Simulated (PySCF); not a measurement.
# C2H6O3Si: core binding energies at several levels of theory, part 4 of 4

PySCF 2.14.0. Atoms count from 0. The steps go on from the part before.

## Step 9: Core holes by ΔSCF: SCAN, X2C

What the job is given:

```
{"job": {"kind": "xps", "basis": "def2-TZVP"}, "charge": 0, "multiplicity": 1}
C      2.123146    -0.057064     0.039862
C      0.663701    -0.283744     0.283444
O      0.226010    -1.031634     1.129160
O     -0.108035     0.427840    -0.538291
Si    -1.824657     0.470934    -0.560285
O     -2.404531    -0.595766     0.543453
H      2.718372    -0.652485     0.740350
H      2.367051    -0.329716    -0.997437
H      2.352494     1.012435     0.153350
H     -2.188474     1.879141    -0.254365
H     -2.208433     0.120809    -1.951916
H     -1.669006    -1.004102     1.039251
```

Level: delta-SCF UKS SCAN, def2-TZVP on the ionised atom, pcseg-1 elsewhere, spin-free X2C.

Standard output:

```text
ground state, core basis on atom 0 (C), 135 functions
  cycle   1  E = -595.42449512  |g| = 1.06e+00
  cycle   2  E = -594.82919148  |g| = 2.02e+00
  cycle   3  E = -595.60532411  |g| = 4.00e-01
  cycle   4  E = -595.63609640  |g| = 1.24e-01
  cycle   5  E = -595.63859654  |g| = 4.49e-02
  cycle   6  E = -595.63903407  |g| = 1.00e-02
  cycle   7  E = -595.63905088  |g| = 5.34e-03
  cycle   8  E = -595.63905487  |g| = 1.36e-03
  cycle   9  E = -595.63905443  |g| = 1.13e-04
  E(ground) = -595.68623543 Eh
hole in C 1s of atom 0
  cycle   1  E = -584.37290047  |g| = 1.46e+00
  cycle   2  E = -583.74112048  |g| = 1.69e+00
  cycle   3  E = -584.76730373  |g| = 5.92e-01
  cycle   4  E = -584.81796337  |g| = 4.81e-01
  cycle   5  E = -584.90130601  |g| = 1.35e-01
  cycle   6  E = -584.90790094  |g| = 4.68e-02
  cycle   7  E = -584.90869951  |g| = 8.81e-03
  cycle   8  E = -584.90872727  |g| = 5.07e-03
  cycle   9  E = -584.90873824  |g| = 2.11e-03
  cycle  10  E = -584.90873937  |g| = 7.74e-04
  cycle  11  E = -584.90874100  |g| = 3.24e-04
  E(ion) = -584.95518623 Eh   <S^2> = 0.7656   hole on atom = 1.000   binding energy = 292.007 eV
ground state, core basis on atom 1 (C), 135 functions
  cycle   1  E = -595.64674462  |g| = 2.28e-02
  cycle   2  E = -595.64671844  |g| = 2.35e-02
  cycle   3  E = -595.64684556  |g| = 7.41e-03
  cycle   4  E = -595.64685417  |g| = 3.69e-03
  cycle   5  E = -595.64685734  |g| = 1.22e-03
  cycle   6  E = -595.64685851  |g| = 3.70e-04
  E(ground) = -595.69372030 Eh
hole in C 1s of atom 1
  cycle   1  E = -584.25522280  |g| = 1.47e+00
  cycle   2  E = -581.76888754  |g| = 2.42e+00
  cycle   3  E = -584.46517937  |g| = 8.28e-01
  cycle   4  E = -584.67510104  |g| = 5.28e-01
  cycle   5  E = -584.72568728  |g| = 3.74e-01
  cycle   6  E = -584.75573252  |g| = 2.43e-01
  cycle   7  E = -584.78286881  |g| = 2.74e-02
  cycle   8  E = -584.78317934  |g| = 1.33e-02
  cycle   9  E = -584.78325936  |g| = 5.02e-03
  cycle  10  E = -584.78327414  |g| = 1.71e-03
  cycle  11  E = -584.78327707  |g| = 9.99e-04
  cycle  12  E = -584.78327930  |g| = 3.76e-04
  E(ion) = -584.82875516 Eh   <S^2> = 0.7835   hole on atom = 1.000   binding energy = 295.651 eV
ground state, core basis on atom 2 (O), 135 functions
  cycle   1  E = -595.66381828  |g| = 4.72e-02
  cycle   2  E = -595.66220991  |g| = 1.02e-01
  cycle   3  E = -595.66410608  |g| = 1.50e-02
  cycle   4  E = -595.66415248  |g| = 3.86e-03
  cycle   5  E = -595.66415658  |g| = 8.86e-04
  cycle   6  E = -595.66415567  |g| = 3.23e-04
  E(ground) = -595.70860137 Eh
hole in O 1s of atom 2
  cycle   1  E = -575.05901323  |g| = 2.14e+00
  cycle   2  E = -574.11572549  |g| = 2.16e+00
  cycle   3  E = -575.60758334  |g| = 7.39e-01
  cycle   4  E = -575.75272504  |g| = 5.33e-01
  cycle   5  E = -575.85178265  |g| = 1.47e-01
  cycle   6  E = -575.85914771  |g| = 6.51e-02
  cycle   7  E = -575.86072222  |g| = 1.67e-02
  cycle   8  E = -575.86082417  |g| = 6.27e-03
  cycle   9  E = -575.86084029  |g| = 1.30e-03
  cycle  10  E = -575.86084156  |g| = 3.69e-04
  E(ion) = -575.90726915 Eh   <S^2> = 0.7632   hole on atom = 1.000   binding energy = 538.822 eV
ground state, core basis on atom 3 (O), 135 functions
  cycle   1  E = -595.66627858  |g| = 9.85e-02
  cycle   2  E = -595.65621324  |g| = 2.48e-01
  cycle   3  E = -595.66802429  |g| = 1.02e-02
  cycle   4  E = -595.66804411  |g| = 3.50e-03
  cycle   5  E = -595.66804593  |g| = 1.30e-03
  cycle   6  E = -595.66804810  |g| = 2.55e-04
  E(ground) = -595.71264066 Eh
hole in O 1s of atom 3
  cycle   1  E = -575.02265733  |g| = 2.14e+00
  cycle   2  E = -573.99724608  |g| = 2.34e+00
  cycle   3  E = -575.40085786  |g| = 1.02e+00
  cycle   4  E = -575.68651411  |g| = 6.00e-01
  cycle   5  E = -575.81748863  |g| = 1.30e-01
  cycle   6  E = -575.82182689  |g| = 7.97e-02
  cycle   7  E = -575.82418830  |g| = 1.36e-02
  cycle   8  E = -575.82426207  |g| = 5.25e-03
  cycle   9  E = -575.82427581  |g| = 8.02e-04
  cycle  10  E = -575.82427541  |g| = 3.98e-04
  E(ion) = -575.86973509 Eh   <S^2> = 0.7615   hole on atom = 1.000   binding energy = 539.953 eV
ground state, core basis on atom 4 (Si), 137 functions
  cycle   1  E = -595.67561361  |g| = 1.17e-01
  cycle   2  E = -595.67002901  |g| = 2.07e-01
  cycle   3  E = -595.67748185  |g| = 4.42e-02
  cycle   4  E = -595.67784837  |g| = 1.18e-02
  cycle   5  E = -595.67787394  |g| = 2.10e-03
  cycle   6  E = -595.67787334  |g| = 7.84e-04
  cycle   7  E = -595.67787463  |g| = 3.05e-04
  E(ground) = -595.68431196 Eh
hole in Si 1s of atom 4
  cycle   1  E = -526.67956118  |g| = 2.95e+00
  cycle   2  E = -525.21199014  |g| = 2.25e+00
  cycle   3  E = -524.61668927  |g| = 2.03e+00
  cycle   4  E = -527.48805118  |g| = 4.64e-01
  cycle   5  E = -527.52902006  |g| = 4.04e-01
  cycle   6  E = -527.58963691  |g| = 1.47e-01
  cycle   7  E = -527.59769764  |g| = 4.67e-02
  cycle   8  E = -527.59850339  |g| = 2.54e-02
  cycle   9  E = -527.59875383  |g| = 4.81e-03
  cycle  10  E = -527.59876390  |g| = 2.11e-03
  cycle  11  E = -527.59876472  |g| = 8.34e-04
  cycle  12  E = -527.59876546  |g| = 3.77e-04
  E(ion) = -527.61305249 Eh   <S^2> = 0.7518   hole on atom = 1.000   binding energy = 1852.313 eV
hole in Si 2p of atom 4
  cycle   1  E = -591.35756544  |g| = 1.18e+00
  cycle   2  E = -590.67964956  |g| = 1.41e+00
  cycle   3  E = -591.42406266  |g| = 7.10e-01
  cycle   4  E = -591.63357903  |g| = 2.59e-01
  cycle   5  E = -591.64744242  |g| = 1.86e-01
  cycle   6  E = -591.66117985  |g| = 3.26e-02
  cycle   7  E = -591.66160983  |g| = 1.21e-02
  cycle   8  E = -591.66166442  |g| = 4.02e-03
  cycle   9  E = -591.66167091  |g| = 1.75e-03
  cycle  10  E = -591.66167158  |g| = 8.22e-04
  cycle  11  E = -591.66167231  |g| = 2.00e-04
  E(ion) = -591.67914156 Eh   <S^2> = 0.7511   hole on atom = 1.003   binding energy = 108.986 eV
  2p3/2 = 108.707 eV   2p1/2 = 109.325 eV
ground state, core basis on atom 5 (O), 135 functions
  cycle   1  E = -595.66881782  |g| = 5.56e-02
  cycle   2  E = -595.66766795  |g| = 9.75e-02
  cycle   3  E = -595.66933395  |g| = 8.63e-03
  cycle   4  E = -595.66934723  |g| = 2.90e-03
  cycle   5  E = -595.66934722  |g| = 1.60e-03
  cycle   6  E = -595.66934934  |g| = 4.57e-04
  E(ground) = -595.71331710 Eh
hole in O 1s of atom 5
  cycle   1  E = -575.07158551  |g| = 2.13e+00
  cycle   2  E = -574.54161906  |g| = 1.99e+00
  cycle   3  E = -575.72713610  |g| = 5.86e-01
  cycle   4  E = -575.78427757  |g| = 4.29e-01
  cycle   5  E = -575.84671407  |g| = 1.65e-01
  cycle   6  E = -575.85636309  |g| = 6.17e-02
  cycle   7  E = -575.85772141  |g| = 1.52e-02
  cycle   8  E = -575.85781547  |g| = 4.16e-03
  cycle   9  E = -575.85782456  |g| = 7.45e-04
  cycle  10  E = -575.85782477  |g| = 3.69e-04
  E(ion) = -575.90303435 Eh   <S^2> = 0.7610   hole on atom = 1.000   binding energy = 539.065 eV
```

It took 43 s on 1 thread of Arm Neoverse V1, shared host; peak memory 0.53 GiB.

Binding energies by hole, beside the orbital energy of the ground state; the difference holds orbital relaxation and, for a density functional, its self-interaction error:

```tsv
hole	stands for	environment	ΔSCF (eV; 2p as the shell's mean)	−ε (eV)	⟨S²⟩
C1s on C0	C0	methyl carbon α to a carbonyl	292.01	274.2	0.766
C1s on C1	C1	carbonyl carbon	295.65	277.6	0.784
O1s on O2	O2	carbonyl oxygen	538.82	516.7	0.763
O1s on O3	O3	oxygen bonded to C, Si	539.95	517.8	0.761
Si1s on Si4	Si4	silicon bonded to 2 O, 2 H	1852.31	1795.8	0.752
Si2p on Si4	Si4	silicon bonded to 2 O, 2 H	108.91	97.6	0.751
O1s on O5	O5	oxygen bonded to Si, H	539.07	516.5	0.761
```

With the spin-orbit splitting: Si4 2p3/2 108.71, 2p1/2 109.32 eV. The table gives each 2p level as the mean over the whole 2p shell (two parts 2p3/2, one part 2p1/2), which differs a little from the single hole in the log.

## Step 10: Core-electron binding energies: SCAN, non-relativistic

The job, as its differences from that of step 9:

```diff
@@ -1,2 +1,2 @@
-{"job": {"kind": "xps", "basis": "def2-TZVP"}, "charge": 0, "multiplicity": 1}
+{"job": {"kind": "xps", "x2c": false}, "charge": 0, "multiplicity": 1}
 C      2.123146    -0.057064     0.039862
```

Level: delta-SCF UKS SCAN, pcX-2 on the ionised atom, pcseg-1 elsewhere, non-relativistic.

Standard output:

```text
ground state, core basis on atom 0 (C), 149 functions
  cycle   1  E = -594.69710782  |g| = 1.06e+00
  cycle   2  E = -594.11054537  |g| = 2.01e+00
  cycle   3  E = -594.87627787  |g| = 3.97e-01
  cycle   4  E = -594.90646179  |g| = 1.26e-01
  cycle   5  E = -594.90902664  |g| = 4.54e-02
  cycle   6  E = -594.90946803  |g| = 9.93e-03
  cycle   7  E = -594.90948428  |g| = 5.36e-03
  cycle   8  E = -594.90948626  |g| = 1.35e-03
  cycle   9  E = -594.90948957  |g| = 1.20e-04
  E(ground) = -594.95632715 Eh
hole in C 1s of atom 0
  cycle   1  E = -583.64552061  |g| = 1.50e+00
  cycle   2  E = -582.96282284  |g| = 1.84e+00
  cycle   3  E = -584.07764780  |g| = 5.53e-01
  cycle   4  E = -584.09279887  |g| = 5.16e-01
  cycle   5  E = -584.18963313  |g| = 1.37e-01
  cycle   6  E = -584.19596645  |g| = 5.51e-02
  cycle   7  E = -584.19704937  |g| = 8.44e-03
  cycle   8  E = -584.19706590  |g| = 6.94e-03
  cycle   9  E = -584.19708416  |g| = 2.09e-03
  cycle  10  E = -584.19708591  |g| = 8.38e-04
  cycle  11  E = -584.19708747  |g| = 3.40e-04
  E(ion) = -584.24349784 Eh   <S^2> = 0.7669   hole on atom = 1.000   binding energy = 291.511 eV
ground state, core basis on atom 1 (C), 149 functions
  cycle   1  E = -594.91705060  |g| = 4.19e-02
  cycle   2  E = -594.91703682  |g| = 1.97e-02
  cycle   3  E = -594.91708385  |g| = 1.46e-02
  cycle   4  E = -594.91713241  |g| = 5.34e-03
  cycle   5  E = -594.91713888  |g| = 1.32e-03
  cycle   6  E = -594.91713743  |g| = 4.64e-04
  E(ground) = -594.96375352 Eh
hole in C 1s of atom 1
  cycle   1  E = -583.52601684  |g| = 1.50e+00
  cycle   2  E = -580.96363525  |g| = 2.59e+00
  cycle   3  E = -583.78774462  |g| = 7.85e-01
  cycle   4  E = -583.95080541  |g| = 5.59e-01
  cycle   5  E = -584.00829417  |g| = 3.90e-01
  cycle   6  E = -584.04608966  |g| = 2.22e-01
  cycle   7  E = -584.06961738  |g| = 2.54e-02
  cycle   8  E = -584.06992806  |g| = 1.25e-02
  cycle   9  E = -584.07000220  |g| = 4.96e-03
  cycle  10  E = -584.07001597  |g| = 2.07e-03
  cycle  11  E = -584.07002196  |g| = 1.13e-03
  cycle  12  E = -584.07002248  |g| = 4.26e-04
  E(ion) = -584.11552001 Eh   <S^2> = 0.7885   hole on atom = 1.000   binding energy = 295.195 eV
ground state, core basis on atom 2 (O), 149 functions
  cycle   1  E = -594.93551681  |g| = 6.22e-02
  cycle   2  E = -594.93404062  |g| = 9.73e-02
  cycle   3  E = -594.93559673  |g| = 3.27e-02
  cycle   4  E = -594.93578444  |g| = 6.89e-03
  cycle   5  E = -594.93579561  |g| = 1.17e-03
  cycle   6  E = -594.93579556  |g| = 3.75e-04
  E(ground) = -594.97997775 Eh
hole in O 1s of atom 2
  cycle   1  E = -574.34398483  |g| = 2.22e+00
  cycle   2  E = -573.36086372  |g| = 2.39e+00
  cycle   3  E = -574.95349610  |g| = 6.89e-01
  cycle   4  E = -575.03376517  |g| = 5.94e-01
  cycle   5  E = -575.16068981  |g| = 1.52e-01
  cycle   6  E = -575.16857624  |g| = 6.68e-02
  cycle   7  E = -575.17020950  |g| = 1.83e-02
  cycle   8  E = -575.17033799  |g| = 5.77e-03
  cycle   9  E = -575.17035307  |g| = 1.33e-03
  cycle  10  E = -575.17035284  |g| = 4.00e-04
  E(ion) = -575.21615471 Eh   <S^2> = 0.7638   hole on atom = 1.000   binding energy = 537.801 eV
ground state, core basis on atom 3 (O), 149 functions
  cycle   1  E = -594.93836756  |g| = 1.10e-01
  cycle   2  E = -594.92784286  |g| = 2.54e-01
  cycle   3  E = -594.94014710  |g| = 1.70e-02
  cycle   4  E = -594.94019816  |g| = 4.78e-03
  cycle   5  E = -594.94020421  |g| = 1.93e-03
  cycle   6  E = -594.94020491  |g| = 3.26e-04
  E(ground) = -594.98458069 Eh
hole in O 1s of atom 3
  cycle   1  E = -574.30957272  |g| = 2.23e+00
  cycle   2  E = -573.24380475  |g| = 2.57e+00
  cycle   3  E = -574.76064044  |g| = 9.64e-01
  cycle   4  E = -574.95948249  |g| = 6.76e-01
  cycle   5  E = -575.12986904  |g| = 1.23e-01
  cycle   6  E = -575.13313420  |g| = 8.49e-02
  cycle   7  E = -575.13581624  |g| = 1.49e-02
  cycle   8  E = -575.13590498  |g| = 4.99e-03
  cycle   9  E = -575.13591753  |g| = 9.25e-04
  cycle  10  E = -575.13591820  |g| = 3.86e-04
  E(ion) = -575.18058465 Eh   <S^2> = 0.7620   hole on atom = 1.000   binding energy = 538.894 eV
ground state, core basis on atom 4 (Si), 160 functions
  cycle   1  E = -594.95764533  |g| = 1.03e-01
  cycle   2  E = -594.95250345  |g| = 1.94e-01
  cycle   3  E = -594.95924329  |g| = 3.53e-02
  cycle   4  E = -594.95948041  |g| = 1.06e-02
  cycle   5  E = -594.95949966  |g| = 3.61e-03
  cycle   6  E = -594.95950228  |g| = 8.13e-04
  cycle   7  E = -594.95950307  |g| = 3.09e-04
  E(ground) = -594.96663011 Eh
hole in Si 1s of atom 4
  cycle   1  E = -526.14923886  |g| = 4.32e+00
  cycle   2  E = -524.69863656  |g| = 2.61e+00
  cycle   3  E = -523.46228637  |g| = 2.19e+00
  cycle   4  E = -527.06008475  |g| = 4.85e-01
  cycle   5  E = -527.09972624  |g| = 4.46e-01
  cycle   6  E = -527.16814330  |g| = 1.92e-01
  cycle   7  E = -527.18207870  |g| = 4.72e-02
  cycle   8  E = -527.18287225  |g| = 2.02e-02
  cycle   9  E = -527.18302316  |g| = 4.29e-03
  cycle  10  E = -527.18302909  |g| = 1.88e-03
  cycle  11  E = -527.18303103  |g| = 7.79e-04
  cycle  12  E = -527.18303167  |g| = 3.84e-04
  E(ion) = -527.19688034 Eh   <S^2> = 0.7522   hole on atom = 1.000   binding energy = 1844.109 eV
hole in Si 2p of atom 4
  cycle   1  E = -590.64306959  |g| = 1.23e+00
  cycle   2  E = -590.04849557  |g| = 1.43e+00
  cycle   3  E = -590.74613605  |g| = 6.65e-01
  cycle   4  E = -590.92540197  |g| = 2.59e-01
  cycle   5  E = -590.93958236  |g| = 1.77e-01
  cycle   6  E = -590.95190822  |g| = 3.21e-02
  cycle   7  E = -590.95231615  |g| = 1.19e-02
  cycle   8  E = -590.95236458  |g| = 4.81e-03
  cycle   9  E = -590.95237427  |g| = 1.41e-03
  cycle  10  E = -590.95237500  |g| = 8.49e-04
  cycle  11  E = -590.95237355  |g| = 2.07e-04
  E(ion) = -590.96938257 Eh   <S^2> = 0.7513   hole on atom = 1.003   binding energy = 108.771 eV
  2p3/2 = 108.490 eV   2p1/2 = 109.113 eV
ground state, core basis on atom 5 (O), 149 functions
  cycle   1  E = -594.94075534  |g| = 6.38e-02
  cycle   2  E = -594.94020269  |g| = 7.06e-02
  cycle   3  E = -594.94095181  |g| = 2.81e-02
  cycle   4  E = -594.94107916  |g| = 5.81e-03
  cycle   5  E = -594.94108391  |g| = 3.41e-03
  cycle   6  E = -594.94108450  |g| = 4.41e-04
  E(ground) = -594.98479808 Eh
hole in O 1s of atom 5
  cycle   1  E = -574.35725535  |g| = 2.21e+00
  cycle   2  E = -573.78476612  |g| = 2.24e+00
  cycle   3  E = -575.06932472  |g| = 5.23e-01
  cycle   4  E = -575.08225577  |g| = 4.63e-01
  cycle   5  E = -575.15824980  |g| = 1.58e-01
  cycle   6  E = -575.16709368  |g| = 6.02e-02
  cycle   7  E = -575.16836283  |g| = 1.72e-02
  cycle   8  E = -575.16848342  |g| = 4.39e-03
  cycle   9  E = -575.16849277  |g| = 7.78e-04
  cycle  10  E = -575.16849374  |g| = 3.96e-04
  E(ion) = -575.21316958 Eh   <S^2> = 0.7617   hole on atom = 1.000   binding energy = 538.013 eV
```

It took 45 s on 1 thread of Arm Neoverse V1, shared host; peak memory 0.6 GiB.

The holes in one table. −ε is the ground-state orbital energy:

```tsv
hole	stands for	environment	ΔSCF (eV; 2p as the shell's mean)	−ε (eV)	⟨S²⟩
C1s on C0	C0	methyl carbon α to a carbonyl	291.51	274.2	0.767
C1s on C1	C1	carbonyl carbon	295.20	277.6	0.789
O1s on O2	O2	carbonyl oxygen	537.80	516.4	0.764
O1s on O3	O3	oxygen bonded to C, Si	538.89	517.4	0.762
Si1s on Si4	Si4	silicon bonded to 2 O, 2 H	1844.11	1790.6	0.752
Si2p on Si4	Si4	silicon bonded to 2 O, 2 H	108.70	97.5	0.751
O1s on O5	O5	oxygen bonded to Si, H	538.01	516.2	0.762
```

With the spin-orbit splitting: Si4 2p3/2 108.49, 2p1/2 109.11 eV. The table gives each 2p level as the mean over the whole 2p shell (two parts 2p3/2, one part 2p1/2), which differs a little from the single hole in the log.

## Step 11: Outcome

The summary covers parts 1 to 4.

| quantity | value |
| --- | --- |
| rotational constants (main isotopes) | 6.33, 1.95, 1.53 GHz |
| O1s binding energies, SCAN/pcX-2 | O3 539.27, O5 538.39, O2 538.18 eV |
| C1s binding energies, SCAN/pcX-2 | C1 295.29, C0 291.61 eV |
| Si1s binding energies, SCAN/pcX-2 | Si4 1848.46 eV |
| Si2p binding energies, SCAN/pcX-2 | Si4 108.66 eV |
| O1s binding energies, B3LYP/pcX-2 | O3 539.03, O5 538.19, O2 538.02 eV |
| C1s binding energies, B3LYP/pcX-2 | C1 295.45, C0 291.72 eV |
| Si1s binding energies, B3LYP/pcX-2 | Si4 1847.16 eV |
| Si2p binding energies, B3LYP/pcX-2 | Si4 108.64 eV |
| O1s binding energies, PBE0/pcX-2 | O3 538.57, O5 537.69, O2 537.51 eV |
| C1s binding energies, PBE0/pcX-2 | C1 294.91, C0 291.15 eV |
| Si1s binding energies, PBE0/pcX-2 | Si4 1846.29 eV |
| Si2p binding energies, PBE0/pcX-2 | Si4 108.29 eV |
| O1s binding energies, PBE/pcX-2 | O3 538.19, O5 537.35, O2 537.17 eV |
| C1s binding energies, PBE/pcX-2 | C1 294.09, C0 290.69 eV |
| Si1s binding energies, PBE/pcX-2 | Si4 1845.02 eV |
| Si2p binding energies, PBE/pcX-2 | Si4 107.86 eV |
| O1s binding energies, SCAN/pcX-1 | O3 539.41, O5 538.52, O2 538.28 eV |
| C1s binding energies, SCAN/pcX-1 | C1 295.34, C0 291.62 eV |
| Si1s binding energies, SCAN/pcX-1 | Si4 1848.64 eV |
| Si2p binding energies, SCAN/pcX-1 | Si4 108.96 eV |
| O1s binding energies, SCAN/def2-TZVP | O3 539.95, O5 539.07, O2 538.82 eV |
| C1s binding energies, SCAN/def2-TZVP | C1 295.65, C0 292.01 eV |
| Si1s binding energies, SCAN/def2-TZVP | Si4 1852.31 eV |
| Si2p binding energies, SCAN/def2-TZVP | Si4 108.91 eV |
| O1s binding energies, SCAN/pcX-2, non-relativistic | O3 538.89, O5 538.01, O2 537.80 eV |
| C1s binding energies, SCAN/pcX-2, non-relativistic | C1 295.20, C0 291.51 eV |
| Si1s binding energies, SCAN/pcX-2, non-relativistic | Si4 1844.11 eV |
| Si2p binding energies, SCAN/pcX-2, non-relativistic | Si4 108.70 eV |
| property runs in this session | 8, of which 1 failed and 0 gave unsound results |

Single values in the summary come from the first sound run of each kind (SCAN/pcX-2), which need not be the best level. The start of the PBE0/def2-SVP relaxation was shaken at random by about 0.01 Å, so part of the energy gained, and of the first lengths quoted, undoes that. Over 11 steps the energy fell by 0.163 eV; of the close pairs, Si4–H10 changed most, 1.435 to 1.485 Å. No frequency check was run at this level, so the end point may be a saddle. At B3LYP/pcX-2: The O1s levels kept as sound span 1.01 eV, from O2 (carbonyl oxygen) up to O3 (oxygen bonded to C, Si). At PBE0/pcX-2: The O1s levels kept as sound span 1.06 eV, from O2 (carbonyl oxygen) up to O3 (oxygen bonded to C, Si). At PBE/pcX-2: O3 (oxygen bonded to C, Si) binds its O1s electron 1.02 eV more tightly than O2 (carbonyl oxygen). At SCAN/def2-TZVP: O3 (oxygen bonded to C, Si) binds its O1s electron 1.13 eV more tightly than O2 (carbonyl oxygen). At SCAN/pcX-2, non-relativistic: The O1s levels kept as sound span 1.09 eV, from O2 (carbonyl oxygen) up to O3 (oxygen bonded to C, Si). C1 (carbonyl carbon) binds its C1s electron 3.68 eV more tightly than C0 (methyl carbon α to a carbonyl).
